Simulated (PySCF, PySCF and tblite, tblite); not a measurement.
# C8H11N: conformers and averaged spectra

Aim: find the conformers of C8H11N (`CC(C)c1ccncc1`), weigh them, and average their properties.

Computed with tblite 0.8.0 (tight binding) and PySCF 2.14.0 (DFT, with response routines of our own); each step states its level. Atoms count from 0 throughout.

## (1) The molecule as given

20 atoms, charge 0, multiplicity 1; geometry from: MMFF94s geometry.

Bonds of the start (Å): C0–C1 1.53, C0–H10 1.09, C0–H11 1.11, C0–H9 1.10, C1–C2 1.51, C1–C3 1.52, C1–H12 1.10, C2–H13 1.10, C2–H14 1.09, C2–H15 1.11, C3–C4 1.39, C3–C8 1.41, C4–C5 1.38, C4–H16 1.09, C5–H17 1.08, C5–N6 1.35, C7–C8 1.39, C7–H18 1.08, C8–H19 1.08, N6–C7 1.35.

## (2) GFN2-xTB relaxation, conformer 1

Job settings and geometry (Å):

```
{"job": {"xc": "GFN2-xTB", "basis": "xTB", "kind": "relax"}, "charge": 0, "multiplicity": 1}
C     -1.683900     0.156300     1.386700
C     -1.151000    -0.390100     0.059600
C     -1.863000     0.224400    -1.122300
C      0.354800    -0.201400    -0.041500
C      0.946200     1.057100    -0.033100
C      2.323100     1.153500    -0.139300
N      3.152700     0.092500    -0.228500
C      2.572000    -1.121100    -0.211800
C      1.200800    -1.326900    -0.122400
H     -1.568900     1.243600     1.464700
H     -1.185500    -0.296800     2.242800
H     -2.766100    -0.059600     1.483200
H     -1.371300    -1.469100     0.065700
H     -1.747600     1.315600    -1.159200
H     -1.494300    -0.168300    -2.067800
H     -2.948100     0.014800    -1.065900
H      0.353600     1.966700     0.030000
H      2.819800     2.116500    -0.145400
H      3.247000    -1.965200    -0.281900
H      0.804300    -2.331900    -0.116600
```

Launch:

```bash
OMP_NUM_THREADS=1 python ens_run.py task.json out
```

This one command runs the whole study; its stages follow in the order run.

Standard output:

```text
step      E/eV     max force
  0    -697.95502    1.485
  1    -698.01440    0.529
  2    -698.02353    0.242
  3    -698.02971    0.146
  4    -698.03264    0.112
  5    -698.03385    0.094
  6    -698.03462    0.084
  7    -698.03532    0.072
  8    -698.03604    0.077
  9    -698.03673    0.087
 10    -698.03734    0.057
 11    -698.03773    0.039
 12    -698.03773    0.039
 13    -698.03787    0.031
 14    -698.03808    0.028
 15    -698.03820    0.034
 16    -698.03840    0.027
 17    -698.03851    0.028
 18    -698.03863    0.023
 19    -698.03874    0.027
 20    -698.03886    0.028
 21    -698.03902    0.033
 22    -698.03922    0.035
 23    -698.03940    0.033
 24    -698.03952    0.019
 25    -698.03959    0.019
 26    -698.03963    0.016
 27    -698.03966    0.010
 28    -698.03968    0.007
 29    -698.03969    0.007
 30    -698.03969    0.007
 31    -698.03970    0.006
 32    -698.03971    0.004
 33    -698.03971    0.004
```

Hardware: 1 thread of Arm Neoverse V1, shared host.

Gain 0.085 eV; displacement 0.03 Å root mean square.

## (3) DFT optimisation, start 1: PBE0-D3(BJ)/def2-SVP

Job settings and geometry (Å):

```
{"job": {"kind": "geom", "xc": "PBE0", "basis": "def2-SVP", "d3": "d3bj", "grid": 1, "maxiter": 40}, "charge": 0, "multiplicity": 1}
C     -1.677866     0.164628     1.388048
C     -1.152574    -0.410080     0.070791
C     -1.857871     0.235510    -1.123803
C      0.339541    -0.225268    -0.031064
C      0.923956     1.037475    -0.039059
C      2.301310     1.140162    -0.134651
N      3.109371     0.096865    -0.220063
C      2.559164    -1.104485    -0.212678
C      1.193288    -1.318732    -0.121122
H     -1.525608     1.240367     1.428590
H     -1.162474    -0.287450     2.232894
H     -2.742669    -0.034726     1.485312
H     -1.364854    -1.485187     0.055811
H     -1.706733     1.312173    -1.126673
H     -1.471130    -0.168155    -2.057190
H     -2.926785     0.039704    -1.078362
H      0.320944     1.929899     0.027453
H      2.787715     2.107354    -0.143542
H      3.249672    -1.935232    -0.284293
H      0.798455    -2.324145    -0.119436
```

Standard output:

```text
step      E/eV     max force
  0     -9946.94758   0.6145
  1     -9947.00102   0.1426
  2     -9947.00165   0.0093
```

It took 51 s on 1 thread of Arm Neoverse V1, shared host; peak memory 0.76 GiB.

Relaxing gained 0.054 eV and moved the atoms by 0.03 Å on average (rms).

## (4) Shieldings, conformer 1: WP04/pcSseg-1 in chloroform

Job settings and geometry (Å):

```
{"job": {"xc": "WP04", "basis": "pcSseg-1", "solvent": "chloroform", "kind": "nmr", "pop": true}, "charge": 0, "multiplicity": 1}
C     -1.691536     0.160993     1.392675
C     -1.154818    -0.393477     0.073558
C     -1.869715     0.223983    -1.127950
C      0.343704    -0.219973    -0.029007
C      0.941928     1.045164    -0.034830
C      2.327595     1.144929    -0.133392
N      3.140729     0.094526    -0.224476
C      2.577257    -1.109548    -0.219209
C      1.201363    -1.318085    -0.124562
H     -1.543773     1.250630     1.456850
H     -1.184701    -0.296500     2.254988
H     -2.770967    -0.033930     1.485700
H     -1.350807    -1.479099     0.060193
H     -1.728786     1.316074    -1.157663
H     -1.490274    -0.188148    -2.074522
H     -2.952232     0.029799    -1.078270
H      0.338832     1.953988     0.036117
H      2.804938     2.132162    -0.138980
H      3.256162    -1.967610    -0.294634
H      0.799952    -2.335200    -0.125622
```

Standard output:

```text
coarse grid: 16576 points
cycle   1  E = -375.0993268726  dE =  1.009e+00  |g| = 7.038e-01  |ddm| = 4.185e+00
cycle   2  E = -375.0402259797  dE =  5.910e-02  |g| = 8.638e-01  |ddm| = 1.512e+00
cycle   3  E = -375.2236734204  dE = -1.834e-01  |g| = 1.494e-01  |ddm| = 8.684e-01
cycle   4  E = -375.2278482588  dE = -4.175e-03  |g| = 5.233e-02  |ddm| = 1.376e-01
cycle   5  E = -375.2283974827  dE = -5.492e-04  |g| = 1.796e-02  |ddm| = 6.113e-02
cycle   6  E = -375.2284740870  dE = -7.660e-05  |g| = 7.007e-03  |ddm| = 2.178e-02
cycle   7  E = -375.2284863689  dE = -1.228e-05  |g| = 1.529e-03  |ddm| = 6.427e-03
cycle   8  E = -375.2284869641  dE = -5.952e-07  |g| = 2.139e-04  |ddm| = 1.605e-03
final grid: 159752 points
cycle   9  E = -375.3089872415  dE = -8.664e-05  |g| = 9.325e-03  |ddm| = 7.218e-02
cycle  10  E = -375.3089775956  dE =  9.646e-06  |g| = 1.123e-02  |ddm| = 1.896e-02
cycle  11  E = -375.3090096549  dE = -3.206e-05  |g| = 1.526e-03  |ddm| = 1.057e-02
cycle  12  E = -375.3090102045  dE = -5.496e-07  |g| = 3.957e-04  |ddm| = 1.551e-03
cycle  13  E = -375.3090102372  dE = -3.268e-08  |g| = 1.496e-04  |ddm| = 4.223e-04
cycle  14  E = -375.3090102427  dE = -5.568e-09  |g| = 4.306e-05  |ddm| = 1.601e-04
cycle  15  E = -375.3090102431  dE = -4.087e-10  |g| = 1.704e-05  |ddm| = 4.764e-05
converged SCF energy = -375.3090102431

GIAO shielding tensors (ppm)
atom      isotropic    diamagn.    paramagn.     s11        s22        s33       span
  0 C      146.814     248.652    -101.838    132.953    138.862    168.628     35.675
  1 C      131.965     246.370    -114.405    124.108    125.300    146.486     22.378
  2 C      146.677     248.651    -101.974    132.823    138.635    168.574     35.750
  3 C        7.527     263.055    -255.528    -86.067    -51.370    160.018    246.085
  4 C       45.115     257.159    -212.045    -67.067     38.222    164.189    231.257
  5 C       17.279     253.293    -236.014    -94.266     14.549    131.555    225.821
  6 N      -86.972     332.536    -419.508   -370.193   -174.473    283.749    653.942
  7 C       17.012     253.007    -235.994    -93.628     13.655    131.010    224.639
  8 C       43.412     255.577    -212.165    -63.542     46.704    147.073    210.615
  9 H       30.276      32.099      -1.823     26.316     29.677     34.835      8.519
 10 H       30.412      31.221      -0.809     26.654     28.694     35.886      9.232
 11 H       30.277      29.102       1.176     26.739     27.501     36.592      9.852
 12 H       29.033      33.967      -4.935     25.347     27.856     33.895      8.549
 13 H       30.286      32.094      -1.809     26.337     29.685     34.835      8.498
 14 H       30.413      31.229      -0.816     26.643     28.720     35.875      9.232
 15 H       30.275      29.105       1.170     26.747     27.482     36.595      9.848
 16 H       24.427      35.702     -11.274     21.182     21.600     30.500      9.318
 17 H       23.161      29.361      -6.201     19.234     22.778     27.470      8.236
 18 H       23.201      28.505      -5.304     19.357     23.012     27.234      7.877
 19 H       24.574      34.620     -10.046     21.541     22.640     29.540      7.999
```

Wall time 39 s (1 thread of Arm Neoverse V1, shared host); peak memory 1.1 GiB.

This run: HOMO -8.59 eV, LUMO -2.79 eV; dipole 3.62 D.

## (5) Single-point energy, conformer 1: B3LYP/def2-SVPD in chloroform

Changed since step 4:

```diff
@@ -1,2 +1,2 @@
-{"job": {"xc": "WP04", "basis": "pcSseg-1", "solvent": "chloroform", "kind": "nmr", "pop": true}, "charge": 0, "multiplicity": 1}
+{"job": {"xc": "B3LYP", "basis": "def2-SVPD", "solvent": "chloroform", "kind": "sp"}, "charge": 0, "multiplicity": 1}
 C     -1.691536     0.160993     1.392675
```

Standard output:

```text
coarse grid: 16576 points
cycle   1  E = -365.8671071583  dE =  1.067e+00  |g| = 4.436e-01  |ddm| = 1.302e+01
cycle   2  E = -365.8506786143  dE =  1.643e-02  |g| = 5.278e-01  |ddm| = 6.876e+00
cycle   3  E = -365.9211460399  dE = -7.047e-02  |g| = 7.531e-02  |ddm| = 4.308e+00
cycle   4  E = -365.9220033054  dE = -8.573e-04  |g| = 4.087e-02  |ddm| = 5.780e-01
cycle   5  E = -365.9223567130  dE = -3.534e-04  |g| = 1.040e-02  |ddm| = 3.529e-01
cycle   6  E = -365.9223808625  dE = -2.415e-05  |g| = 4.654e-03  |ddm| = 9.263e-02
cycle   7  E = -365.9223865258  dE = -5.663e-06  |g| = 6.355e-04  |ddm| = 1.194e-02
final grid: 159752 points
cycle   8  E = -365.9924028786  dE = -7.320e-05  |g| = 5.873e-03  |ddm| = 4.135e-01
cycle   9  E = -365.9923995310  dE =  3.348e-06  |g| = 7.000e-03  |ddm| = 7.441e-02
cycle  10  E = -365.9924120114  dE = -1.248e-05  |g| = 9.293e-04  |ddm| = 4.049e-02
cycle  11  E = -365.9924121896  dE = -1.782e-07  |g| = 3.371e-04  |ddm| = 7.515e-03
cycle  12  E = -365.9924122139  dE = -2.432e-08  |g| = 1.079e-04  |ddm| = 2.923e-03
cycle  13  E = -365.9924122169  dE = -3.011e-09  |g| = 2.989e-05  |ddm| = 6.421e-04
cycle  14  E = -365.9924122171  dE = -2.144e-10  |g| = 8.548e-06  |ddm| = 1.212e-04
converged SCF energy = -365.9924122171
```

Run time: 27 s. Hardware: 1 thread of Arm Neoverse V1, shared host; peak memory 1 GiB.

Key values: HOMO -7.22 eV, LUMO -0.91 eV; dipole 3.66 D.

## (6) Couplings, conformer 1: B3LYP/pcSseg-1+pcJ-1

Changed since step 5:

```diff
@@ -1,2 +1,2 @@
-{"job": {"xc": "B3LYP", "basis": "def2-SVPD", "solvent": "chloroform", "kind": "sp"}, "charge": 0, "multiplicity": 1}
+{"job": {"xc": "B3LYP", "basis": {"default": "pcSseg-1", "H": "pcJ-1"}, "nuclei": ["H", "F", "P", "Si", "B"], "kind": "j"}, "charge": 0, "multiplicity": 1}
 C     -1.691536     0.160993     1.392675
```

Standard output:

```text
coarse grid: 16576 points
cycle   1  E = -366.0729381139  dE =  1.133e+00  |g| = 4.811e-01  |ddm| = 3.803e+00
cycle   2  E = -366.0523760894  dE =  2.056e-02  |g| = 5.778e-01  |ddm| = 1.091e+00
cycle   3  E = -366.1346238678  dE = -8.225e-02  |g| = 8.763e-02  |ddm| = 6.058e-01
cycle   4  E = -366.1357371108  dE = -1.113e-03  |g| = 4.625e-02  |ddm| = 9.273e-02
cycle   5  E = -366.1361756807  dE = -4.386e-04  |g| = 1.361e-02  |ddm| = 5.736e-02
cycle   6  E = -366.1362189839  dE = -4.330e-05  |g| = 5.916e-03  |ddm| = 1.994e-02
cycle   7  E = -366.1362277743  dE = -8.790e-06  |g| = 8.714e-04  |ddm| = 5.270e-03
final grid: 159752 points
cycle   8  E = -366.2084029770  dE = -5.930e-05  |g| = 6.798e-03  |ddm| = 5.348e-02
cycle   9  E = -366.2083980913  dE =  4.886e-06  |g| = 8.178e-03  |ddm| = 1.349e-02
cycle  10  E = -366.2084145488  dE = -1.646e-05  |g| = 1.172e-03  |ddm| = 7.609e-03
cycle  11  E = -366.2084148226  dE = -2.738e-07  |g| = 4.389e-04  |ddm| = 1.398e-03
cycle  12  E = -366.2084148654  dE = -4.274e-08  |g| = 1.382e-04  |ddm| = 5.969e-04
cycle  13  E = -366.2084148703  dE = -4.922e-09  |g| = 3.395e-05  |ddm| = 1.627e-04
cycle  14  E = -366.2084148705  dE = -2.517e-10  |g| = 1.103e-05  |ddm| = 3.301e-05
converged SCF energy = -366.2084148705

Indirect spin-spin couplings (Hz)
  i      j    bonds     total        FC       PSO       DSO        SD
  9 H   10 H    2    -14.100   -14.012     2.135    -2.223         -
  9 H   11 H    2    -14.039   -13.957     2.189    -2.271         -
  9 H   12 H    3     15.054    15.413     2.249    -2.608         -
  9 H   14 H    4     -0.531    -0.313     1.269    -1.487         -
  9 H   15 H    4     -0.406    -0.289     0.387    -0.504         -
  9 H   16 H    5      0.261    -0.127    -2.023     2.410         -
  9 H   18 H    6     -0.209    -0.047     0.765    -0.928         -
 10 H   11 H    2    -13.771   -13.640     2.288    -2.420         -
 10 H   12 H    3      3.712     3.761     0.137    -0.186         -
 10 H   13 H    4     -0.530    -0.312     1.270    -1.487         -
 10 H   14 H    4      3.268     3.480     1.512    -1.724         -
 10 H   15 H    4     -0.202     0.015     1.250    -1.467         -
 11 H   12 H    3      4.165     4.216     0.112    -0.163         -
 11 H   13 H    4     -0.406    -0.290     0.386    -0.503         -
 11 H   14 H    4     -0.200     0.017     1.250    -1.468         -
 11 H   16 H    5     -0.260    -0.170     0.619    -0.710         -
 11 H   19 H    5     -0.177    -0.085     0.562    -0.655         -
 12 H   13 H    3     15.045    15.404     2.248    -2.607         -
 12 H   14 H    3      3.708     3.757     0.137    -0.186         -
 12 H   15 H    3      4.175     4.226     0.112    -0.163         -
 12 H   16 H    4     -0.667    -0.424     1.387    -1.630         -
 12 H   17 H    5      0.302     0.514     1.107    -1.318         -
 13 H   14 H    2    -14.098   -14.009     2.134    -2.223         -
 13 H   15 H    2    -14.025   -13.942     2.189    -2.271         -
 13 H   16 H    5      0.261    -0.122    -2.002     2.386         -
 13 H   18 H    6     -0.209    -0.047     0.764    -0.926         -
 14 H   15 H    2    -13.766   -13.634     2.287    -2.419         -
 15 H   16 H    5     -0.263    -0.172     0.619    -0.710         -
 15 H   19 H    5     -0.179    -0.088     0.560    -0.652         -
 16 H   17 H    3      5.820     5.989    -0.003    -0.166         -
 16 H   18 H    5      0.680     1.011     1.519    -1.849         -
 16 H   19 H    4      1.414     1.745     1.555    -1.886         -
 17 H   18 H    4     -0.957    -0.583     1.648    -2.022         -
 17 H   19 H    5      0.613     0.945     1.540    -1.872         -
 18 H   19 H    3      5.479     5.652     0.085    -0.259         -
```

It took 65 s on 1 thread of Arm Neoverse V1, shared host; peak memory 1.2 GiB.

This run: HOMO -7.01 eV, LUMO -0.82 eV; dipole 2.79 D.

## (7) The ensemble: properties at WP04/pcSseg-1 in chloroform

Job settings and geometry (Å):

```
{"job": {"study": "conf", "smiles": "CC(C)c1ccncc1", "search": {"seed": 7816, "n_embed": 90, "ff_keep": 14, "window": 3.0, "nmax": 8, "temps": [150, 200, 250, 298.15, 400], "t_ref": 298.15, "order": 0.0005, "geom": true}, "level": {"nmr": {"xc": "WP04", "basis": "pcSseg-1", "solvent": "chloroform"}, "sp": {"xc": "B3LYP", "basis": "def2-SVPD", "solvent": "chloroform"}, "j": {"xc": "B3LYP", "basis": {"default": "pcSseg-1", "H": "pcJ-1"}, "nuclei": ["H", "F", "P", "Si", "B"], "top": 4}}, "kind": "conf"}, "charge": 0, "multiplicity": 1}
C     -1.691536     0.160993     1.392675
C     -1.154818    -0.393477     0.073558
C     -1.869715     0.223983    -1.127950
C      0.343704    -0.219973    -0.029007
C      0.941928     1.045164    -0.034830
C      2.327595     1.144929    -0.133392
N      3.140729     0.094526    -0.224476
C      2.577257    -1.109548    -0.219209
C      1.201363    -1.318085    -0.124562
H     -1.543773     1.250630     1.456850
H     -1.184701    -0.296500     2.254988
H     -2.770967    -0.033930     1.485700
H     -1.350807    -1.479099     0.060193
H     -1.728786     1.316074    -1.157663
H     -1.490274    -0.188148    -2.074522
H     -2.952232     0.029799    -1.078270
H      0.338832     1.953988     0.036117
H      2.804938     2.132162    -0.138980
H      3.256162    -1.967610    -0.294634
H      0.799952    -2.335200    -0.125622
```

Standard output:

```text
conformer  sym    E(xTB)   E(DFT)   G(298.15 K)  weight  dipole/D
    1     Cs      0.000    0.000    0.000   1.0000    3.663

mean shielding (ppm) by class
class atoms           150 K      200 K      250 K   298.15 K      400 K
  0 C  0,2          146.746    146.746    146.746    146.746    146.746
  1 C  1            131.965    131.965    131.965    131.965    131.965
  2 C  3              7.527      7.527      7.527      7.527      7.527
  3 C  4,8           44.263     44.263     44.263     44.263     44.263
  4 C  5,7           17.146     17.146     17.146     17.146     17.146
  5 N  6            -86.972    -86.972    -86.972    -86.972    -86.972
  6 H  9,10,11       30.323     30.323     30.323     30.323     30.323
  7 H  12            29.033     29.033     29.033     29.033     29.033
  8 H  16,19           24.5       24.5       24.5       24.5       24.5
  9 H  17,18         23.181     23.181     23.181     23.181     23.181
```

Wall time 2.2 min (1 thread of Arm Neoverse V1, shared host). This counts the runs that the step sums up.

The search (ETKDG and KDG, MMFF94s, GFN2-xTB) embedded 90 structures, kept 1 distinct ones after the force field and 1 after xTB; 1 was carried on (window 3.0 kcal/mol at the search's own energies). Energies: B3LYP/def2-SVPD in chloroform with D3(BJ).

Conformer by conformer (298 K):

```
no.  group  mirror pair  ΔE xTB  ΔE DFT    ΔG  weight (%)  μ (D)  C0–C1–C3–C4 (°)     A, B, C (GHz)
  1     Cs           no    0.00    0.00  0.00       100.0   3.66              -62  3.47, 1.08, 1.00
```

Energies in kcal/mol. ΔG holds xTB vibrations and rotation, symmetry numbers and mirror pairs.

Shifts against references run at the same level (¹H TMS 31.55, ¹⁵N NH3 249.6, ¹³C TMS 173.1 ppm of shielding), by class of atoms, at 298 K:

```
                  atoms                                         environment  average
                     C3                         substituted aromatic carbon    165.6
                 C5, C7                 aromatic CH next to a ring nitrogen    156.0
                 C4, C8                                         aromatic CH    128.9
                     C1                          sp3 CH on an aromatic ring     41.2
                 C0, C2                                       methyl carbon     26.4
               H17, H18  hydrogen on an aromatic CH next to a ring nitrogen     8.37
               H16, H19                          hydrogen on an aromatic CH     7.05
                    H12           hydrogen on an sp3 CH on an aromatic ring     2.51
H9, H10, H11 and 3 more                         hydrogen on a methyl carbon     1.22
                     N6                         pyridine-type ring nitrogen    336.6
```

Couplings (Hz, B3LYP/pcSseg-1+pcJ-1; one pair named for each class, the eight largest averages at most for each number of bonds), from conformers that hold 100 % of the weight:

```
   pair  bonds  average
 H9–H10      2    -14.0
 H9–H12      3      7.6
H16–H17      3      5.7
H16–H19      4      1.4
H17–H18      4     -1.0
```

Effective distances for nuclear Overhauser effects, ⟨r⁻⁶⟩^(−1/6) as a mean over all pairs of two classes, so longer than the nearest pair where a class holds remote atoms (Å): H12···H16 2.59; H9···H12 2.60; H16···H17 2.78; H9···H16 3.18.

## (8) Outcome

| quantity | value |
| --- | --- |
| conformers | 1; the first in weight is no. 1 (Cs), 100 % at 298 K |
| root-mean-square dipole | 3.66 D |
| averaged ¹³C shifts (WP04/pcSseg-1 in chloroform) | 165.6, 156.0, 128.9, 41.2, 26.4 ppm |
| averaged ¹H shifts (WP04/pcSseg-1 in chloroform) | 8.37, 7.05, 2.51, 1.22 ppm |

What this shows: The search found one conformer in the window, so the averages are its own values.
